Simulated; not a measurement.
# AlClH2Se: the cost of one run

All numbers are computed with an electronic-structure code through its Python package. Level of theory: Hartree-Fock/def2-SVP.

## 1. The structure

Bond lengths: Cl1–Al2 2.155 Å, Al2–Se3 2.385 Å, Al2–H4 1.601 Å, Se3–H5 1.559 Å. Angles: Cl1–Al2–Se3 120.1°, Cl1–Al2–H4 121.7°, Se3–Al2–H4 118.1°, Al2–Se3–H5 90.9°.

No structure file is read: the coordinates are typed or built in the script.

## 2. The code

Contents of run_md.py:

```python
import warnings

import dft
import numpy as np

BASIS_SET = "def2-SVP"
XC = "HF"
N_STEPS = 40
TEMPERATURE_K = 800

GEOMETRY = """
Cl   -2.25860   -0.16230   -0.94390
Al   -0.47200   -0.43410    0.22980
Se    1.03420    1.38670    0.55470
H    -0.07950   -1.85800    0.84800
H     1.82580    0.99410   -0.72990
"""


def main() -> None:
    warnings.simplefilter("ignore", dft.DeckWarning)

    alclh2se = dft.Crystal.molecule()
    for line in GEOMETRY.strip().splitlines():
        symbol, *xyz = line.split()
        alclh2se = alclh2se.atom(symbol, [float(v) for v in xyz])

    job = (
        alclh2se.calculation()
        .basis(gaussian=BASIS_SET)
        .functional(XC)
        .accuracy("medium")
        .scf(lower_state_search="off")
        .md("nvt_langevin", timestep=1.0, steps=N_STEPS, temperature=TEMPERATURE_K, initial_velocities="maxwell_boltzmann", seed=73, friction=0.02)
    )
    frames = []
    out = job.session().plan().execute(on_event=lambda e: frames.append(e["data"]) if e["event"] == "md_step" else None)
    print("t (fs)   E_pot (eV)      E_kin (eV)   T (K)   d(0-1) (A)")
    for f in frames[::2]:
        xyz = np.array(f["positions_ang"])
        print(f"{f['time_fs']:6.2f} {f['lagrangian_ev']:14.5f} {f['e_kin_ev']:10.5f} {f['temperature_k']:8.1f} {np.linalg.norm(xyz[0] - xyz[1]):9.4f}")
    print("mean temperature", round(float(np.mean([f["temperature_k"] for f in frames])), 1), "K")


if __name__ == "__main__":
    main()
```

## 3. The calls as engine input

The package turns the script's settings into the engine's input:

```yaml
crystal:
  periodic: [false, false, false]
  atoms:
    - { symbol: Cl, position_ang: [-2.2586, -0.1623, -0.9439] }
    - { symbol: Al, position_ang: [-0.472, -0.4341, 0.2298] }
    - { symbol: Se, position_ang: [1.0342, 1.3867, 0.5547] }
    - { symbol: H, position_ang: [-0.0795, -1.858, 0.848] }
    - { symbol: H, position_ang: [1.8258, 0.9941, -0.7299] }
accuracy: medium
basis:
  gaussian:
    orbitals: def2-SVP
hamiltonian:
  xc: hf
scf:
  lower_state_search: "off"
md:
  timestep: 1.0
  n_steps: 40
  ensemble: nvt_langevin
  temperature: 800.0
  friction: 0.02
  initial_velocities: maxwell_boltzmann
  seed: 73
```

## 4. Running it

Command:

```
$ python run_md.py
```

**Question.** How long does this script take on 1 thread of Arm Neoverse V1, shared host, and how much memory does it need?

About 49 s, with a peak of 0.23 GiB.
